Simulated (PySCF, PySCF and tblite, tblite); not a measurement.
# C₇H₁₀O: conformers and averaged spectra

Which conformers does C₇H₁₀O (`C#C[C@H]1CCCOC1`) populate, and what do their averaged NMR parameters look like?

Programs: PySCF 2.14.0 with density-fitted response routines of our own, and tblite 0.8.0. All values are computed, except where a source is named. Atoms count from 0 throughout.

## 1. The molecule as given

18 atoms, charge 0, multiplicity 1; geometry from: MMFF94s geometry.

Bonds of the start (Å): C0–C1 1.21, C0–H8 1.06, C1–C2 1.47, C2–C3 1.55, C2–C7 1.53, C2–H9 1.10, C3–C4 1.53, C3–H10 1.09, C3–H11 1.09, C4–C5 1.52, C4–H12 1.10, C4–H13 1.10, C5–H14 1.09, C5–H15 1.10, C5–O6 1.43, C7–H16 1.10, C7–H17 1.10, O6–C7 1.43.

## 2. GFN2-xTB relaxation, conformer 1

What the job is given:

```
{"job": {"xc": "GFN2-xTB", "basis": "xTB", "kind": "relax"}, "charge": 0, "multiplicity": 1}
C      3.352100     0.487000    -0.214600
C      2.196900     0.327500     0.109600
C      0.810400     0.116800     0.536100
C     -0.135500     1.073200    -0.238400
C     -1.595500     0.752800     0.096000
C     -1.891300    -0.727500    -0.111100
O     -1.004400    -1.519500     0.679700
C      0.371700    -1.328700     0.321800
H      4.362300     0.636300    -0.506000
H      0.702100     0.349100     1.606800
H      0.083300     2.108100     0.021100
H      0.022200     0.962000    -1.310100
H     -1.794200     1.025000     1.144100
H     -2.253000     1.359100    -0.541200
H     -1.795600    -1.007300    -1.159800
H     -2.913400    -0.948600     0.218300
H      0.507700    -1.648400    -0.720300
H      0.965300    -2.010500     0.941100
```

Command:

```bash
$ OMP_NUM_THREADS=1 python ens_run.py task.json out
```

This one command runs the whole study; its stages follow in the order run.

Standard output:

```text
step      E/eV     max force
  0    -655.45440    1.074
  1    -655.46426    2.580
  2    -655.49331    0.631
  3    -655.50349    0.395
  4    -655.51477    0.188
  5    -655.52222    0.199
  6    -655.52464    0.118
  7    -655.52607    0.110
  8    -655.52741    0.082
  9    -655.52848    0.090
 10    -655.52917    0.056
 11    -655.52971    0.069
 12    -655.53032    0.094
 13    -655.53103    0.095
 14    -655.53169    0.079
 15    -655.53224    0.051
 16    -655.53271    0.051
 17    -655.53311    0.051
 18    -655.53339    0.039
 19    -655.53339    0.039
 20    -655.53349    0.064
 21    -655.53357    0.096
 22    -655.53371    0.031
 23    -655.53378    0.034
 24    -655.53386    0.028
 25    -655.53391    0.020
 26    -655.53396    0.014
 27    -655.53400    0.022
 28    -655.53403    0.016
 29    -655.53406    0.013
 30    -655.53409    0.013
 31    -655.53412    0.018
 32    -655.53416    0.017
 33    -655.53420    0.017
 34    -655.53425    0.015
 35    -655.53429    0.016
 36    -655.53432    0.016
 37    -655.53434    0.011
 38    -655.53436    0.011
 39    -655.53438    0.010
 40    -655.53439    0.010
 41    -655.53440    0.007
 42    -655.53440    0.007
 43    -655.53441    0.007
 44    -655.53442    0.009
 45    -655.53443    0.009
 46    -655.53445    0.009
 47    -655.53446    0.007
 48    -655.53446    0.006
 49    -655.53447    0.006
 50    -655.53448    0.006
 51    -655.53448    0.007
 52    -655.53449    0.005
 53    -655.53449    0.005
 54    -655.53449    0.006
 55    -655.53450    0.007
 56    -655.53450    0.005
 57    -655.53451    0.005
 58    -655.53451    0.005
 59    -655.53451    0.006
 60    -655.53452    0.005
 61    -655.53452    0.003
```

Relaxing gained 0.080 eV and moved the atoms by 0.05 Å on average (rms).

GFN2-xTB relaxation, conformer 2:

What the job is given:

```
{"job": {"xc": "GFN2-xTB", "basis": "xTB", "kind": "relax"}, "charge": 0, "multiplicity": 1}
C      2.922500     0.004300     0.769800
C      1.933500     0.228900     0.094900
C      0.748300     0.489600    -0.716100
C     -0.036400    -0.793700    -1.001000
C     -0.843500    -1.253600     0.231200
C     -1.685400    -0.105300     0.766200
O     -0.857300     1.017300     1.087500
C     -0.163100     1.539500    -0.046100
H      3.780200    -0.187700     1.369300
H      1.082600     0.900700    -1.672400
H     -0.734500    -0.626200    -1.824700
H      0.633800    -1.609300    -1.309500
H     -1.490800    -2.095600    -0.033000
H     -0.148000    -1.598700     0.999900
H     -2.193500    -0.410300     1.687000
H     -2.452700     0.204300     0.063600
H      0.412800     2.405100     0.286800
H     -0.917300     1.897000    -0.765100
```

Standard output:

```text
step      E/eV     max force
  0    -655.38874    2.043
  1    -655.34372    5.152
  2    -655.44532    0.372
  3    -655.45279    0.287
  4    -655.47194    0.258
  5    -655.47571    0.176
  6    -655.47847    0.072
  7    -655.47924    0.066
  8    -655.48005    0.057
  9    -655.48052    0.063
 10    -655.48104    0.057
 11    -655.48164    0.062
 12    -655.48241    0.074
 13    -655.48320    0.066
 14    -655.48392    0.068
 15    -655.48455    0.066
 16    -655.48517    0.061
 17    -655.48581    0.065
 18    -655.48648    0.077
 19    -655.48720    0.072
 20    -655.48803    0.073
 21    -655.48887    0.062
 22    -655.48959    0.074
 23    -655.49016    0.062
 24    -655.49067    0.059
 25    -655.49116    0.059
 26    -655.49158    0.048
 27    -655.49195    0.052
 28    -655.49230    0.044
 29    -655.49262    0.045
 30    -655.49289    0.039
 31    -655.49289    0.039
 32    -655.49301    0.032
 33    -655.49311    0.166
 34    -655.49325    0.085
 35    -655.49335    0.041
 36    -655.49350    0.028
 37    -655.49370    0.069
 38    -655.49386    0.064
 39    -655.49401    0.030
 40    -655.49413    0.023
 41    -655.49424    0.039
 42    -655.49436    0.041
 43    -655.49448    0.025
 44    -655.49458    0.024
 45    -655.49466    0.027
 46    -655.49474    0.027
 47    -655.49483    0.027
 48    -655.49493    0.025
 49    -655.49503    0.026
 50    -655.49511    0.025
 51    -655.49517    0.020
 52    -655.49523    0.018
 53    -655.49529    0.018
 54    -655.49535    0.019
 55    -655.49540    0.021
 56    -655.49546    0.020
 57    -655.49552    0.017
 58    -655.49557    0.017
 59    -655.49562    0.016
 60    -655.49566    0.019
 61    -655.49571    0.024
 62    -655.49577    0.024
 63    -655.49582    0.014
 64    -655.49585    0.012
 65    -655.49587    0.010
 66    -655.49589    0.012
 67    -655.49590    0.011
 68    -655.49592    0.012
 69    -655.49594    0.011
 70    -655.49595    0.008
 71    -655.49597    0.008
 72    -655.49598    0.009
 73    -655.49600    0.009
 74    -655.49602    0.010
 75    -655.49603    0.010
 76    -655.49604    0.007
 77    -655.49605    0.005
 78    -655.49606    0.007
 79    -655.49607    0.006
 80    -655.49607    0.005
 81    -655.49607    0.003
```

Gain 0.107 eV; displacement 0.11 Å root mean square.

## 3. DFT optimisation, start 1: PBE0-D3(BJ)/def2-SVP

What the job is given:

```
{"job": {"kind": "geom", "xc": "PBE0", "basis": "def2-SVP", "d3": "d3bj", "grid": 1, "maxiter": 40}, "charge": 0, "multiplicity": 1}
C      3.311917     0.472516    -0.192847
C      2.176528     0.322221     0.154041
C      0.791554     0.140009     0.539208
C     -0.134603     1.067215    -0.261154
C     -1.584309     0.765620     0.111458
C     -1.863497    -0.723725    -0.094184
O     -0.986813    -1.528149     0.661922
C      0.357235    -1.318325     0.304088
H      4.311632     0.607177    -0.480299
H      0.685032     0.362843     1.607804
H      0.108604     2.110891    -0.052824
H      0.018197     0.891225    -1.329440
H     -1.753109     1.015735     1.160977
H     -2.269352     1.354556    -0.499680
H     -1.767795    -0.972498    -1.163665
H     -2.869192    -0.985698     0.241112
H      0.514031    -1.575132    -0.756210
H      0.945181    -2.000164     0.922617
```

Standard output:

```text
step      E/eV     max force
  0     -9449.45281   1.3065
  1     -9449.50784   0.1444
  2     -9449.50893   0.0477
  3     -9449.50900   0.0257
  4     -9449.50902   0.0032
```

Run time: 48 s. Hardware: 1 thread of Arm Neoverse V2, shared host; peak memory 0.65 GiB.

Gain 0.056 eV; displacement 0.03 Å root mean square.

## 4. DFT optimisation, start 2: PBE0-D3(BJ)/def2-SVP

What the job is given:

```
{"job": {"kind": "geom", "xc": "PBE0", "basis": "def2-SVP", "d3": "d3bj", "grid": 1, "maxiter": 40}, "charge": 0, "multiplicity": 1}
C      2.780263    -0.061781     0.846790
C      1.865434     0.197016     0.120549
C      0.740056     0.495394    -0.745969
C     -0.066940    -0.777234    -1.045062
C     -0.761319    -1.244301     0.231693
C     -1.604905    -0.101549     0.796626
O     -0.824598     1.040449     1.067274
C     -0.190234     1.531875    -0.086012
H      3.589164    -0.279983     1.477765
H      1.124663     0.921480    -1.680613
H     -0.815123    -0.551788    -1.810088
H      0.592226    -1.557950    -1.429525
H     -1.398050    -2.107015     0.031807
H     -0.007450    -1.525340     0.969245
H     -2.057829    -0.381792     1.749853
H     -2.405788     0.155109     0.082735
H      0.377711     2.407194     0.237293
H     -0.946040     1.846534    -0.826016
```

Standard output:

```text
step      E/eV     max force
  0     -9449.40744   1.2634
  1     -9449.46212   0.1897
  2     -9449.46353   0.0908
  3     -9449.46368   0.0399
  4     -9449.46374   0.0108
```

Run time: 49 s. Hardware: 1 thread of Arm Neoverse V2, shared host; peak memory 0.67 GiB.

Relaxing gained 0.056 eV and moved the atoms by 0.05 Å on average (rms).

## 5. Shieldings, conformer 1: PBE0/pcSseg-1

What the job is given:

```
{"job": {"xc": "PBE0", "basis": "pcSseg-1", "kind": "nmr", "pop": true}, "charge": 0, "multiplicity": 1}
C      3.348884     0.463503    -0.186097
C      2.192182     0.325350     0.146264
C      0.796341     0.138221     0.518501
C     -0.148568     1.075977    -0.248207
C     -1.597310     0.757233     0.099979
C     -1.870998    -0.727332    -0.078679
O     -0.979410    -1.510067     0.673625
C      0.354122    -1.318589     0.302317
H      4.375927     0.591689    -0.473158
H      0.691973     0.347576     1.599092
H      0.097647     2.125643    -0.026840
H      0.019670     0.931758    -1.330038
H     -1.798648     1.030020     1.149935
H     -2.287499     1.345244    -0.526076
H     -1.795640    -0.995115    -1.154359
H     -2.883877    -0.991668     0.258992
H      0.511384    -1.583675    -0.764349
H      0.965061    -1.999451     0.912022
```

Standard output:

```text
coarse grid: 14888 points
cycle   1  E = -347.3222693687  dE =  1.088e+00  |g| = 5.901e-01  |ddm| = 3.900e+00
cycle   2  E = -347.2849378130  dE =  3.733e-02  |g| = 7.656e-01  |ddm| = 1.434e+00
cycle   3  E = -347.3929539048  dE = -1.080e-01  |g| = 1.117e-01  |ddm| = 8.662e-01
cycle   4  E = -347.3951644301  dE = -2.211e-03  |g| = 3.479e-02  |ddm| = 1.279e-01
cycle   5  E = -347.3953605719  dE = -1.961e-04  |g| = 2.089e-02  |ddm| = 4.231e-02
cycle   6  E = -347.3954595612  dE = -9.899e-05  |g| = 5.898e-03  |ddm| = 1.809e-02
cycle   7  E = -347.3954678143  dE = -8.253e-06  |g| = 1.030e-03  |ddm| = 4.650e-03
final grid: 143384 points
cycle   8  E = -347.4579627626  dE = -4.720e-05  |g| = 1.160e-02  |ddm| = 5.489e-02
cycle   9  E = -347.4579362087  dE =  2.655e-05  |g| = 1.674e-02  |ddm| = 2.339e-02
cycle  10  E = -347.4579897406  dE = -5.353e-05  |g| = 1.741e-03  |ddm| = 1.427e-02
cycle  11  E = -347.4579903335  dE = -5.929e-07  |g| = 6.511e-04  |ddm| = 1.797e-03
cycle  12  E = -347.4579904259  dE = -9.238e-08  |g| = 2.201e-04  |ddm| = 6.036e-04
cycle  13  E = -347.4579904371  dE = -1.118e-08  |g| = 5.225e-05  |ddm| = 2.279e-04
cycle  14  E = -347.4579904377  dE = -5.857e-10  |g| = 1.195e-05  |ddm| = 6.311e-05
converged SCF energy = -347.4579904377

GIAO shielding tensors (ppm)
atom      isotropic    diamagn.    paramagn.     s11        s22        s33       span
  0 C      108.510     258.878    -150.367     36.189     39.346    249.996    213.807
  1 C       96.448     257.848    -161.401     -8.504     -0.161    298.008    306.512
  2 C      154.902     247.715     -92.812    142.737    151.072    170.897     28.160
  3 C      151.730     246.314     -94.584    143.211    151.945    160.035     16.824
  4 C      157.021     247.767     -90.746    148.779    158.689    163.596     14.817
  5 C      115.796     243.815    -128.019     91.764    102.525    153.099     61.335
  6 O      282.838     394.521    -111.683    225.878    298.635    324.000     98.122
  7 C      111.108     243.558    -132.450     85.304     97.940    150.080     64.776
  8 H       29.385      33.098      -3.713     24.258     24.292     39.604     15.346
  9 H       29.018      29.003       0.015     24.746     28.811     33.497      8.751
 10 H       29.334      29.660      -0.326     24.620     28.246     35.136     10.516
 11 H       30.002      30.471      -0.469     26.571     29.270     34.165      7.594
 12 H       29.802      29.435       0.367     25.996     27.766     35.644      9.648
 13 H       30.094      28.905       1.189     25.826     27.507     36.950     11.124
 14 H       28.176      28.897      -0.721     23.652     27.447     33.428      9.777
 15 H       27.500      27.461       0.039     23.073     26.347     33.080     10.006
 16 H       28.264      29.320      -1.056     23.831     28.790     32.172      8.340
 17 H       27.329      28.353      -1.024     22.696     27.687     31.606      8.910
```

Wall time 22 s (1 thread of Arm Neoverse V2, shared host); peak memory 1.1 GiB.

In short: HOMO -7.28 eV, LUMO 1.13 eV; dipole 1.30 D.

## 6. Single-point energy, conformer 1: PBE0/def2-TZVP

The job, as its differences from that of step 5:

```diff
@@ -1,2 +1,2 @@
-{"job": {"xc": "PBE0", "basis": "pcSseg-1", "kind": "nmr", "pop": true}, "charge": 0, "multiplicity": 1}
+{"job": {"xc": "PBE0", "basis": "def2-TZVP", "kind": "sp"}, "charge": 0, "multiplicity": 1}
 C      3.348884     0.463503    -0.186097
```

Standard output:

```text
coarse grid: 14888 points
cycle   1  E = -347.5598556789  dE =  1.076e+00  |g| = 6.189e-01  |ddm| = 4.543e+00
cycle   2  E = -347.5085464541  dE =  5.131e-02  |g| = 8.308e-01  |ddm| = 4.038e+00
cycle   3  E = -347.6364049261  dE = -1.279e-01  |g| = 1.237e-01  |ddm| = 3.083e+00
cycle   4  E = -347.6390836094  dE = -2.679e-03  |g| = 3.852e-02  |ddm| = 1.959e-01
cycle   5  E = -347.6393657590  dE = -2.821e-04  |g| = 1.860e-02  |ddm| = 5.253e-02
cycle   6  E = -347.6394367435  dE = -7.098e-05  |g| = 7.198e-03  |ddm| = 1.822e-02
cycle   7  E = -347.6394492268  dE = -1.248e-05  |g| = 1.104e-03  |ddm| = 5.268e-03
cycle   8  E = -347.6394495074  dE = -2.806e-07  |g| = 2.779e-04  |ddm| = 1.441e-03
final grid: 143384 points
cycle   9  E = -347.6252384233  dE = -1.038e-04  |g| = 1.089e-02  |ddm| = 1.880e-01
cycle  10  E = -347.6252157149  dE =  2.271e-05  |g| = 1.555e-02  |ddm| = 2.675e-02
cycle  11  E = -347.6252609729  dE = -4.526e-05  |g| = 2.115e-03  |ddm| = 1.700e-02
cycle  12  E = -347.6252618090  dE = -8.361e-07  |g| = 8.527e-04  |ddm| = 3.044e-03
cycle  13  E = -347.6252619658  dE = -1.568e-07  |g| = 2.819e-04  |ddm| = 7.790e-04
cycle  14  E = -347.6252619841  dE = -1.837e-08  |g| = 7.091e-05  |ddm| = 5.463e-04
cycle  15  E = -347.6252619852  dE = -1.082e-09  |g| = 1.514e-05  |ddm| = 1.622e-04
cycle  16  E = -347.6252619853  dE = -5.571e-11  |g| = 2.943e-06  |ddm| = 3.137e-05
converged SCF energy = -347.6252619853
```

It took 25 s on 1 thread of Arm Neoverse V2, shared host; peak memory 1.1 GiB.

Key values: HOMO -7.26 eV, LUMO 1.01 eV; dipole 1.27 D.

## 7. Shieldings, conformer 2: PBE0/pcSseg-1

What the job is given:

```
{"job": {"xc": "PBE0", "basis": "pcSseg-1", "kind": "nmr", "pop": false}, "charge": 0, "multiplicity": 1}
C      2.857354    -0.030464     0.833274
C      1.899825     0.209004     0.131323
C      0.745851     0.490646    -0.719427
C     -0.060566    -0.783909    -1.025363
C     -0.806013    -1.245758     0.220494
C     -1.620812    -0.099915     0.799823
O     -0.826692     1.028209     1.063188
C     -0.193057     1.524966    -0.076572
H      3.706077    -0.236477     1.458325
H      1.120774     0.919036    -1.665848
H     -0.783794    -0.546429    -1.825490
H      0.602492    -1.572416    -1.411826
H     -1.468104    -2.095736    -0.011082
H     -0.082078    -1.590165     0.977896
H     -2.087557    -0.384061     1.754386
H     -2.437775     0.169999     0.095515
H      0.366945     2.420224     0.229019
H     -0.941627     1.829564    -0.839290
```

Standard output:

```text
coarse grid: 14888 points
cycle   1  E = -347.3155563414  dE =  1.092e+00  |g| = 6.072e-01  |ddm| = 3.878e+00
cycle   2  E = -347.2655256448  dE =  5.003e-02  |g| = 8.153e-01  |ddm| = 1.485e+00
cycle   3  E = -347.3918314344  dE = -1.263e-01  |g| = 1.062e-01  |ddm| = 9.385e-01
cycle   4  E = -347.3937884289  dE = -1.957e-03  |g| = 3.238e-02  |ddm| = 1.095e-01
cycle   5  E = -347.3940093644  dE = -2.209e-04  |g| = 1.200e-02  |ddm| = 4.168e-02
cycle   6  E = -347.3940302910  dE = -2.093e-05  |g| = 7.004e-03  |ddm| = 1.469e-02
cycle   7  E = -347.3940423308  dE = -1.204e-05  |g| = 1.092e-03  |ddm| = 5.078e-03
cycle   8  E = -347.3940426208  dE = -2.899e-07  |g| = 1.967e-04  |ddm| = 1.103e-03
final grid: 143384 points
cycle   9  E = -347.4561023633  dE = -4.286e-05  |g| = 1.113e-02  |ddm| = 4.343e-02
cycle  10  E = -347.4560779033  dE =  2.446e-05  |g| = 1.603e-02  |ddm| = 2.169e-02
cycle  11  E = -347.4561269523  dE = -4.905e-05  |g| = 1.934e-03  |ddm| = 1.352e-02
cycle  12  E = -347.4561277618  dE = -8.094e-07  |g| = 6.245e-04  |ddm| = 1.802e-03
cycle  13  E = -347.4561278480  dE = -8.617e-08  |g| = 2.070e-04  |ddm| = 6.016e-04
cycle  14  E = -347.4561278575  dE = -9.547e-09  |g| = 4.290e-05  |ddm| = 2.408e-04
cycle  15  E = -347.4561278579  dE = -3.645e-10  |g| = 1.152e-05  |ddm| = 6.408e-05
converged SCF energy = -347.4561278579

GIAO shielding tensors (ppm)
atom      isotropic    diamagn.    paramagn.     s11        s22        s33       span
  0 C      109.106     259.378    -150.272     34.639     39.887    252.792    218.152
  1 C       94.433     263.502    -169.069    -12.180      1.541    293.938    306.118
  2 C      155.469     245.037     -89.568    145.312    150.854    170.241     24.930
  3 C      153.312     246.299     -92.987    143.117    153.225    163.595     20.478
  4 C      160.429     247.455     -87.025    148.149    166.073    167.064     18.915
  5 C      115.015     242.958    -127.943     90.752    101.706    152.587     61.835
  6 O      294.422     394.795    -100.373    242.873    306.557    333.837     90.964
  7 C      111.666     243.199    -131.533     90.328    103.683    140.987     50.658
  8 H       29.341      33.481      -4.140     24.098     24.200     39.725     15.627
  9 H       29.138      28.538       0.600     24.125     27.947     35.342     11.218
 10 H       29.860      30.647      -0.787     26.446     27.590     35.544      9.098
 11 H       29.459      29.424       0.036     25.419     27.406     35.552     10.133
 12 H       30.322      29.146       1.176     26.125     27.507     37.335     11.210
 13 H       29.087      29.802      -0.716     25.407     28.152     33.701      8.293
 14 H       27.364      27.808      -0.444     23.006     26.219     32.867      9.862
 15 H       28.150      28.760      -0.610     23.180     27.665     33.605     10.426
 16 H       27.337      28.119      -0.782     23.410     26.299     32.301      8.891
 17 H       28.077      29.447      -1.370     23.643     27.346     33.240      9.597
```

Wall time 20 s (1 thread of Arm Neoverse V2, shared host); peak memory 1.1 GiB.

This run: HOMO -7.20 eV, LUMO 0.97 eV; dipole 1.67 D.

## 8. Single-point energy, conformer 2: PBE0/def2-TZVP

The job, as its differences from that of step 7:

```diff
@@ -1,2 +1,2 @@
-{"job": {"xc": "PBE0", "basis": "pcSseg-1", "kind": "nmr", "pop": false}, "charge": 0, "multiplicity": 1}
+{"job": {"xc": "PBE0", "basis": "def2-TZVP", "kind": "sp"}, "charge": 0, "multiplicity": 1}
 C      2.857354    -0.030464     0.833274
```

Standard output:

```text
coarse grid: 14888 points
cycle   1  E = -347.5511577445  dE =  1.081e+00  |g| = 6.366e-01  |ddm| = 4.142e+00
cycle   2  E = -347.4829093863  dE =  6.825e-02  |g| = 8.877e-01  |ddm| = 2.467e+00
cycle   3  E = -347.6336446123  dE = -1.507e-01  |g| = 1.182e-01  |ddm| = 1.942e+00
cycle   4  E = -347.6360265474  dE = -2.382e-03  |g| = 3.793e-02  |ddm| = 1.558e-01
cycle   5  E = -347.6363451865  dE = -3.186e-04  |g| = 9.971e-03  |ddm| = 4.829e-02
cycle   6  E = -347.6363662260  dE = -2.104e-05  |g| = 2.173e-03  |ddm| = 1.612e-02
cycle   7  E = -347.6363673665  dE = -1.140e-06  |g| = 5.439e-04  |ddm| = 2.789e-03
final grid: 143384 points
cycle   8  E = -347.6226710784  dE = -9.096e-05  |g| = 1.073e-02  |ddm| = 1.700e-01
cycle   9  E = -347.6226513469  dE =  1.973e-05  |g| = 1.497e-02  |ddm| = 2.090e-02
cycle  10  E = -347.6226934284  dE = -4.208e-05  |g| = 1.701e-03  |ddm| = 1.200e-02
cycle  11  E = -347.6226939607  dE = -5.323e-07  |g| = 6.531e-04  |ddm| = 2.310e-03
cycle  12  E = -347.6226940428  dE = -8.217e-08  |g| = 2.994e-04  |ddm| = 6.190e-04
cycle  13  E = -347.6226940639  dE = -2.103e-08  |g| = 6.998e-05  |ddm| = 3.396e-04
cycle  14  E = -347.6226940649  dE = -1.052e-09  |g| = 1.343e-05  |ddm| = 1.252e-04
cycle  15  E = -347.6226940650  dE = -4.115e-11  |g| = 3.062e-06  |ddm| = 2.501e-05
converged SCF energy = -347.6226940650
```

Run time: 24 s. Hardware: 1 thread of Arm Neoverse V2, shared host; peak memory 1.1 GiB.

In short: HOMO -7.20 eV, LUMO 0.84 eV; dipole 1.66 D.

[end of part 1 of 2]
